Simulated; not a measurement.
# Hf2Te3: relaxation and set-up runs

The task: find the equilibrium structure of Hf2Te3, then run the references that a scan would need.

Program: an electronic-structure code. Level of theory: DFT LDA, scalar-relativistic, plane waves, PAW. These are calculated values, not measurements.

### Step 1. The structure to begin with

Symmetry: R-3, No. 148, trigonal system. Conventional cell: a = 7.006 Å, b = 7.006 Å, c = 19.792 Å, α = 90.00°, β = 90.00°, γ = 120.00°. Hf (site symmetry -3) is surrounded by 6 Te at 2.88 Å. Hf (site symmetry 3) is surrounded by 6 Te at 2.90 to 2.94 Å and 1 Hf at 3.18 Å. Hf (site symmetry -3) is surrounded by 6 Te at 2.89 Å and 2 Hf at 3.18 Å. Around Te (site symmetry 1) lie 4 Hf at 2.88 to 2.94 Å.

As a file:

```cif
data_structure
_symmetry_space_group_name_H-M 'R-3:H'
_symmetry_Int_Tables_number 148
_cell_length_a 7.0057
_cell_length_b 7.0057
_cell_length_c 19.7916
_cell_angle_alpha 90.000
_cell_angle_beta 90.000
_cell_angle_gamma 120.000
_cell_volume 841.22
loop_
_atom_site_label
_atom_site_type_symbol
_atom_site_symmetry_multiplicity
_atom_site_Wyckoff_symbol
_atom_site_fract_x
_atom_site_fract_y
_atom_site_fract_z
_atom_site_occupancy
Hf1 Hf 3 b 0.33333 0.66667 0.16667 1
Hf2 Hf 6 c 0.66667 0.33333 0.17287 1
Hf3 Hf 3 a 0.00000 0.00000 0.00000 1
Te1 Te 18 f 0.99814 0.34447 0.07958 1
```

The structure comes from the Materials Project (structure only).

### Step 2. Probe: one point at the start

Input file input.yaml:

```yaml
crystal:
  lattice:
    - [3.5028268114, 2.0223580025, 6.5972000038]
    - [-3.5028268114, 2.0223580025, 6.5972000038]
    - [0.0, -4.044716005, 6.5972000038]
  atoms:
    - { symbol: Hf, position: [0.5, 0.5, 0.5] }
    - { symbol: Hf, position: [0.16046438, 0.16046438, 0.16046438] }
    - { symbol: Hf, position: [0.83953562, 0.83953562, 0.83953562] }
    - { symbol: Hf, position: [0.0, 0.0, 0.0] }
    - { symbol: Te, position: [0.26489083, 0.57408039, 0.9222807] }
    - { symbol: Te, position: [0.57408039, 0.9222807, 0.26489083] }
    - { symbol: Te, position: [0.9222807, 0.26489083, 0.57408039] }
    - { symbol: Te, position: [0.0777193, 0.73510917, 0.42591961] }
    - { symbol: Te, position: [0.42591961, 0.0777193, 0.73510917] }
    - { symbol: Te, position: [0.73510917, 0.42591961, 0.0777193] }
basis:
  ecutwfc: 420
kpoints:
  mp_grid: { grid: [3, 3, 3] }
hamiltonian:
  xc: lda
  pseudopotentials: { kind: paw, paw: { folder: soft_1 } }
scf:
  occupations: { method: gaussian, width: 0.1 }
output:
  forces: true
  stress: true
  eigenvalues: true
```

Launch:

```bash
$ dft run input.yaml --threads 4 --pin off --max-ram 8192MiB --backend cpu --events-out ev --progress --plain --runs-dir out
```

The log of the run, shortened:

```text
[...]
SCF converged after 11 iterations
Free energy (F): -102881.361706 eV
[...]
E sigma→0 (E₀):  -102881.348577 eV
Entropy (-TS):   -0.026258 eV (-2.626 meV/atom)
Fermi energy:    12.364335 eV
[...]
--- Forces (eV/Å), atoms counted from 1 ---
  atom   1  Hf     0.00000000     0.00000000     0.00000000
  atom   2  Hf    -0.00000000    -0.00000000    -0.04408128
  atom   3  Hf    -0.00000000     0.00000000     0.04408128
  atom   4  Hf    -0.00000000     0.00000000     0.00000000
  atom   5  Te    -0.06877197     0.02883116    -0.06035465
  atom   6  Te     0.05935450     0.04514269    -0.06035465
  atom   7  Te     0.00941746    -0.07397385    -0.06035465
  atom   8  Te    -0.00941746     0.07397385     0.06035465
[...]
--- Stress (GPa, compression-positive) ---
       -4.492143       0.000000       0.000000
       -0.000000      -4.492143      -0.000000
        0.000000      -0.000000      -4.137699
  P = ⅓ Tr σ = -4.3740 GPa (-43.740 kbar)
--- Band table (eV; the first three rows and the last of 6) ---
[...]
```

Wall time 5.3 s (4 threads of AMD EPYC 7R43 (Zen 3), shared host); peak memory 0.99 GiB.

From the probe: pressure -4.4 GPa, largest force 0.10 eV/Å, gap on this mesh none (metal). By this gap the next run takes a mesh of 6×6×6.

### Step 3. The relaxation

input.yaml, as its differences from that of step 2:

```diff
@@ -19,3 +19,3 @@
 kpoints:
-  mp_grid: { grid: [3, 3, 3] }
+  mp_grid: { grid: [6, 6, 6] }
 hamiltonian:
@@ -29 +29,6 @@
   eigenvalues: true
+relax:
+  adjacent_minimum: "off"
+  f_tol: 0.005
+  max_steps: 80
+  cell: { stress_tol: 0.05 }
```

Launch:

```bash
$ dft run input.yaml --threads 4 --pin off --max-ram 8192MiB --backend cpu --events-out ev --progress --plain --runs-dir out
```

The log of the run:

```text
Warning: <dir> the record states the generating functional pbe (its physics header spells it `PBE`), which answers neither for hamiltonian.xc's functional nor for the lda family's — results may be inconsistent (PPs are generated against a specific XC)
Warning: <dir> the record states the generating functional pbe (its physics header spells it `PBE`), which answers neither for hamiltonian.xc's functional nor for the lda family's — results may be inconsistent (PPs are generated against a specific XC)
Warning: RAYON_NUM_THREADS=4 ignored (pool sized by the plan → 4); use --threads N
Engine: dft, x86_64-unknown-linux-gnu
Pseudopotentials: kind: paw
Pseudopotential: Hf, paw, valence charge 26, recommended cutoff 420 eV (normal), <dir>
Pseudopotential: Te, paw, valence charge 16, recommended cutoff 420 eV (normal), <dir>
Functional definition: SPW92
  exchange = slater_x
  correlation = pw_c
Crystal: 10 atoms, lattice volume = 280.406 Å³
Basis set: ecut = 420 eV, 5465 PW (Γ)
Bands: 120, of which v1, the nominal top of the filled ones, is band 100 counted from 1 (99 counted from 0)
Symmetry: 6 space group operations
Space group: R-3 (ITA 148), of the structure as read, at distance tolerance 6.5e-5 Å
k-points: 40 of 216
Non-local potential: Hf, projectors of the file, l = 0: 3, l = 1: 2, l = 2: 2, l = 3: 3
Non-local potential: Te, projectors of the file, l = 0: 2, l = 1: 2, l = 2: 2, l = 3: 1
PAW form: soft (Blöchl's): semilocal exchange-correlation on the pseudo side does not see the compensation charge
PAW frozen core: Hf, regenerated for the run's functional, and the local potential with it (the file was generated under x = pbe(κ = 0.804, μ = 0.2195149727645171), c = pbe(β = 0.06672455060314922))
PAW frozen core: Te, regenerated for the run's functional, and the local potential with it (the file was generated under x = pbe(κ = 0.804, μ = 0.2195149727645171), c = pbe(β = 0.06672455060314922))
PAW one-centre angular grid: Hf, 590 points (default); XC on 64 Gauss nodes
PAW one-centre angular grid: Te, 590 points (default); XC on 64 Gauss nodes
Initial density: superposition of atomic densities (chi_scale 0.1, normalization cell, long waves kept (reshape's long-wave potential 0.05 eV rms))
Initial wavefunctions: pseudopotential atomic-orbital guess
Functional: x = slater, c = lda
SCF iter   1: F=—  HF=-102893.531224 eV  |F-HF|=—  |Δ(HF+E_count)|=         —  Δρ=8.18e-2  dr2=6.69e1  ethr=3.10e-3  ⟨swp⟩=6.0  Hψ=16672  notcnv=0
preconditioner: auto → LDOS  [metal: Δε(μ)=0.001 eV  Ē_g=12.892 eV  σ=0.100 eV  W_gap=0.01  n_scr=70 (ndim 8)  ℏωp=23.0 eV  f_vac=0.020  D(μ)=6.04/eV (n_scr^D=34)  β→1.0]
SCF iter   2: F=—  HF=-102888.219948 eV  |F-HF|=—  |Δ(HF+E_count)|=    5.31e0  Δρ=6.15e-2  dr2=2.65e1  ethr=3.10e-3  ⟨swp⟩=4.7  Hψ=11140  notcnv=0  defer=506
SCF iter   3: F=—  HF=-102881.518627 eV  |F-HF|=—  |Δ(HF+E_count)|=    6.70e0  Δρ=1.00e-2  dr2=2.94e-1  ethr=3.10e-3  ⟨swp⟩=3.5  Hψ=10174  notcnv=0  defer=484
SCF iter   4: F=—  HF=-102881.323031 eV  |F-HF|=—  |Δ(HF+E_count)|=   1.96e-1  Δρ=4.99e-3  dr2=8.07e-2  ethr=1.47e-4  ⟨swp⟩=2.5  Hψ=9917  notcnv=0  defer=479
SCF iter   5: F=—  HF=-102881.309493 eV  |F-HF|=—  |Δ(HF+E_count)|=   1.35e-2  Δρ=1.67e-3  dr2=7.85e-3  ethr=4.04e-5  ⟨swp⟩=2.0  Hψ=8478  notcnv=0  defer=479
SCF iter   6: F=—  HF=-102881.304744 eV  |F-HF|=—  |Δ(HF+E_count)|=   4.75e-3  Δρ=4.84e-4  dr2=8.11e-4  ethr=3.92e-6  ⟨swp⟩=2.1  Hψ=8332  notcnv=0  defer=479
SCF iter   7: F=—  HF=-102881.304689 eV  |F-HF|=—  |Δ(HF+E_count)|=   5.52e-5  Δρ=1.53e-4  dr2=5.43e-5  ethr=4.06e-7  ⟨swp⟩=2.0  Hψ=5884  notcnv=0  defer=479
SCF iter   8: F=—  HF=-102881.304573 eV  |F-HF|=—  |Δ(HF+E_count)|=   1.16e-4  Δρ=4.49e-5  dr2=5.74e-6  ethr=2.71e-8  ⟨swp⟩=2.0  Hψ=8654  notcnv=0  defer=479
SCF iter   9: F=—  HF=-102881.304571 eV  |F-HF|=—  |Δ(HF+E_count)|=   1.69e-6  Δρ=1.66e-5  dr2=5.50e-7  ethr=2.87e-9  ⟨swp⟩=2.0  Hψ=8298  notcnv=0  defer=479
SCF iter  10: F=-102881.304571 eV  HF=-102881.304571 eV  |F-HF|=1.96e-8  |Δ(HF+E_count)|=   1.26e-7  Δρ=4.84e-6  dr2=6.10e-8  ethr=5.00e-11  ⟨swp⟩=13.9  Hψ=27188  notcnv=0
SCF 1 converged in 10 iterations: F = -102881.304571 eV  dr2 = 6.10e-8
relax step   1: F+E_penalty+E_count = -102881.30457106 eV  Δ(F+E_penalty+E_count) = +0.000e0 eV  max|allowed force component| = 8.840e-2 eV/Å  Δτ_max = 0.0000 Å  P = -4.370 GPa  Ω = 280.406 Å³  (10 SCF iters, dr2 threshold 1.00e-7 eV, accepted)
[... from here on, the SCF cycles and remarks between the steps are left out ...]
relax step   2: F+E_penalty+E_count = -102881.33963787 eV  Δ(F+E_penalty+E_count) = -3.507e-2 eV  max|allowed force component| = 3.088e-1 eV/Å  Δτ_max = 0.0884 Å  P = +5.646 GPa  Ω = 244.106 Å³  energy of the carried Pulay correction = +1.081e-2 eV  (8 SCF iters, dr2 threshold 1.00e-6 eV, accepted)
relax step   3: F+E_penalty+E_count = -102881.58728779 eV  Δ(F+E_penalty+E_count) = -2.476e-1 eV  max|allowed force component| = 5.245e-2 eV/Å  Δτ_max = 0.0420 Å  P = -0.556 GPa  Ω = 262.539 Å³  energy of the carried Pulay correction = +5.011e-3 eV  (7 SCF iters, dr2 threshold 1.00e-6 eV, accepted)
relax step   4: F+E_penalty+E_count = -102881.59285848 eV  Δ(F+E_penalty+E_count) = -5.571e-3 eV  max|allowed force component| = 2.242e-2 eV/Å  Δτ_max = 0.0119 Å  P = -0.051 GPa  Ω = 260.315 Å³  energy of the carried Pulay correction = +5.675e-3 eV  (6 SCF iters, dr2 threshold 9.47e-7 eV, accepted)
relax step   5: F+E_penalty+E_count = -102881.59283482 eV  Δ(F+E_penalty+E_count) = +2.366e-5 eV  max|allowed force component| = 2.671e-2 eV/Å  Δτ_max = 0.0098 Å  P = -0.036 GPa  Ω = 260.050 Å³  energy of the carried Pulay correction = +5.755e-3 eV  (6 SCF iters, dr2 threshold 3.14e-8 eV, rejected (line search))
relax step   6: F+E_penalty+E_count = -102881.59327290 eV  Δ(F+E_penalty+E_count) = -4.144e-4 eV  max|allowed force component| = 1.434e-3 eV/Å  Δτ_max = 0.0044 Å  P = -0.003 GPa  Ω = 260.170 Å³  energy of the carried Pulay correction = +5.719e-3 eV  (8 SCF iters, accepted)
relax step   7: F+E_penalty+E_count = -102881.58785679 eV  Δ(F+E_penalty+E_count) = +5.416e-3 eV  max|allowed force component| = 1.538e-3 eV/Å  Δτ_max = 0.0000 Å  P = -0.009 GPa  Ω = 260.170 Å³  stress off target by 1.40e-2 GPa  SCF on the basis re-selected at this cell (its energy is not comparable with the rows above)  (7 SCF iters)
basis re-selected at this cell: Δ(F+E_penalty+E_count) = +5.416e-3 eV, ΔP = -0.006 GPa vs the last step (what re-selecting the basis moved, of the pressure what is left beyond the Pulay correction that the steps carried, after the strain that the cell walked since its last selection, with what the two solves' SCF thresholds leave and, on support functions, any second-order correction that the steps lacked; it is no measure of the basis error at this ecutwfc). This SCF's stress stands 1.40e-2 GPa from its target on what of the cell is left free (relax.cell.stress_tol is 5.00e-2 GPa) and its largest allowed force component is 1.54e-3 eV/Å (relax.f_tol is 5.00e-3 eV/Å): within both
SCF converged after 7 iterations
Free energy (F): -102881.587857 eV
Harris-Foulkes:  -102881.587857 eV  (|F-HF|=2.91e-11)
Internal energy: -102881.562882 eV  (E = F + TS)
E sigma→0 (E₀):  -102881.575369 eV
Entropy (-TS):   -0.024975 eV (-2.498 meV/atom)
Fermi energy:    13.648342 eV
--- Per-component energies (eV) ---
  E_band       = -1741.260021
  E_kinetic    = 2688.239673
  E_local      = -39871.445879  (includes V_loc(G=0)·N_el)
  E_nonlocal   = 727.883509
  E_hartree    = 19513.400669
  E_xc         = -1791.979070
  E_vxc        = -1639.427757  (∫ρ·V_xc dr)
  E_paw        = -56941.136562  (= ΣΔE_a)
  E_vpaw       = -2673.312174  (= ΣTr[D̂ρ^β])
  E_aug_tail   = 0.000927  (compensation charges beyond the density's cutoff)
  E_ewald      = -27220.426352
  E_core_change = 13.900205  (= ΣΔE_core)
  E_smearing   = -0.024975  (= −TS)
  E_closure    = 0.000000  (closes the sum)
  Σ components = -102881.587857   (vs F -102881.587857, Δ=0.00e0)
--- Forces (eV/Å), atoms counted from 1 ---
  atom   1  Hf     0.00000000     0.00000000    -0.00000000
  atom   2  Hf    -0.00000000     0.00000000     0.00081632
  atom   3  Hf     0.00000000    -0.00000000    -0.00081632
  atom   4  Hf     0.00000000     0.00000000     0.00000000
  atom   5  Te     0.00153766    -0.00018322     0.00026768
  atom   6  Te    -0.00092750    -0.00124004     0.00026768
  atom   7  Te    -0.00061016     0.00142326     0.00026768
  atom   8  Te     0.00061016    -0.00142326    -0.00026768
  atom   9  Te     0.00092750     0.00124004    -0.00026768
  atom  10  Te    -0.00153766     0.00018322    -0.00026768
  max |Σ_I F_I| component: 1.82e-17 eV/Å
--- Stress (GPa, compression-positive) ---
       -0.006789      -0.000000      -0.000000
        0.000000      -0.006789       0.000000
        0.000000       0.000000      -0.014025
  P = ⅓ Tr σ = -0.0092 GPa (-0.092 kbar)
--- Band table (eV; the first three rows and the last of 40) ---
  k-point 0: bands = ["-49.1881", "-49.1189", "-49.1171", "-48.9848", "-23.4349", "-23.4349", "-23.4346", "-23.4336", "-23.4336", "-23.4299", "-23.4247", "-23.4207", "-23.4207", "-23.4199", "-23.4199", "-23.4173", "-23.4159", "-23.4159", "-23.4151", "-23.4135", "-23.4132", "-23.4132", "-23.4010", "-23.3996", "-23.3996", "-23.3991", "-23.3983", "-23.3983", "-23.3966", "-23.3953", "-23.3952", "-23.3952", "-23.3952", "-23.3952", "-17.8960", "-17.8960", "-17.8473", "-17.8473", "-17.8069", "-17.8069", "-17.7930", "-17.7646", "-17.7463", "-17.7463", "-17.6428", "-17.4131", "0.2465", "0.7797", "0.7948", "0.8054", "0.8054", "0.8234", "0.8335", "0.8335", "0.8354", "0.8380", "0.8421", "0.8441", "0.8609", "0.8609", "0.8717", "0.8717", "0.9126", "0.9126", "0.9158", "0.9158", "0.9182", "0.9321", "0.9664", "0.9760", "0.9978", "0.9978", "1.0651", "1.0651", "1.0829", "2.0464", "2.0464", "2.0756", "2.2778", "2.2778", "7.0293", "8.3363", "8.6129", "8.6163", "8.6163", "8.7388", "8.7388", "9.5859", "9.7190", "9.7190", "10.0281", "10.9480", "10.9480", "11.0176", "11.0176", "12.6097", "13.1342", "13.2930", "13.2930", "13.5743", "13.5743", "14.2651", "14.2651", "14.7526", "14.8869", "15.0151", "15.0151", "15.0723", "15.0723", "16.0552", "16.4703", "16.4703", "16.8923", "17.1919", "17.2673", "17.2673", "17.7545", "18.1732", "18.1732", "18.8188"]
[... 3 lines left out ...]
--- Relaxed structure (6 steps of the walk, 5 accepted, 1 SCFs on fresh bases) ---
  F+E_penalty+E_count = -102881.58785679 eV   max|allowed force component| = 1.538e-3 eV/Å   (the final SCF, on the basis selected at the relaxed cell)
  cell:  # Å, volume = 260.1699 Å³
    - [3.3954605867779133, 1.9603700837989932, 6.514320040238218]
    - [-3.3954605867779133, 1.9603700837989932, 6.514320040238218]
    - [-9.910853505558179e-18, -3.9207401675979865, 6.514320040238218]
  atoms:
    - { symbol: Hf, position: [0.49999999999999994, 0.49999999999999994, 0.49999999999999994] }
    - { symbol: Hf, position: [0.1603811991278523, 0.1603811991278523, 0.1603811991278523] }
    - { symbol: Hf, position: [0.8396188008721474, 0.8396188008721474, 0.8396188008721474] }
    - { symbol: Hf, position: [4.5154277280840107e-20, 1.4420133666301135e-19, -2.616664360530561e-19] }
    - { symbol: Te, position: [0.27080505358841556, 0.571002116924228, 0.9257666546899987] }
    - { symbol: Te, position: [0.571002116924228, 0.9257666546899989, 0.2708050535884155] }
    - { symbol: Te, position: [0.9257666546899987, 0.27080505358841567, 0.5710021169242279] }
    - { symbol: Te, position: [0.07423334531000103, 0.7291949464115842, 0.4289978830757719] }
    - { symbol: Te, position: [0.428997883075772, 0.07423334531000103, 0.7291949464115843] }
    - { symbol: Te, position: [0.7291949464115843, 0.4289978830757719, 0.07423334531000103] }
```

It took 3.2 min on 4 threads of AMD EPYC 7R43 (Zen 3), shared host; peak memory 1.5 GiB.

Step by step:

```csv
step,energy from step 1 (eV/cell),largest force component (eV/Å),pressure (GPa),volume (Å³)
1,0.0000,0.0884,-4.37,280.41
2,-0.0351,0.3088,5.65,244.11
3,-0.2827,0.0525,-0.56,262.54
4,-0.2883,0.0224,-0.05,260.32
5,-0.2883,0.0267,-0.04,260.05
6,-0.2887,0.0014,0.00,260.17
7,-0.2833,0.0015,-0.01,260.17
```

Step 1 is the start. Step 7 repeats the geometry before it on a plane-wave basis chosen anew for that cell, so its energy need not be comparable with the rows above. Step 5 was tried and not accepted.

Lengths and angles in the start's conventional setting:

|  | before | after | change |
| --- | --- | --- | --- |
| a (Å) | 7.006 | 6.791 | -3.1 % |
| b (Å) | 7.006 | 6.791 | -3.1 % |
| c (Å) | 19.792 | 19.543 | -1.3 % |
| volume (Å³/atom) | 28.04 | 26.02 | -7.2 % |
| shortest distance (Å) | 2.877 | 2.818 | -2.1 % |
| space group (0.01 Å) | R-3 | R-3 | same |

The run keeps the 6 symmetry operations of the start, so it could not have lowered the symmetry.

(Continued in part 2 of 2.)
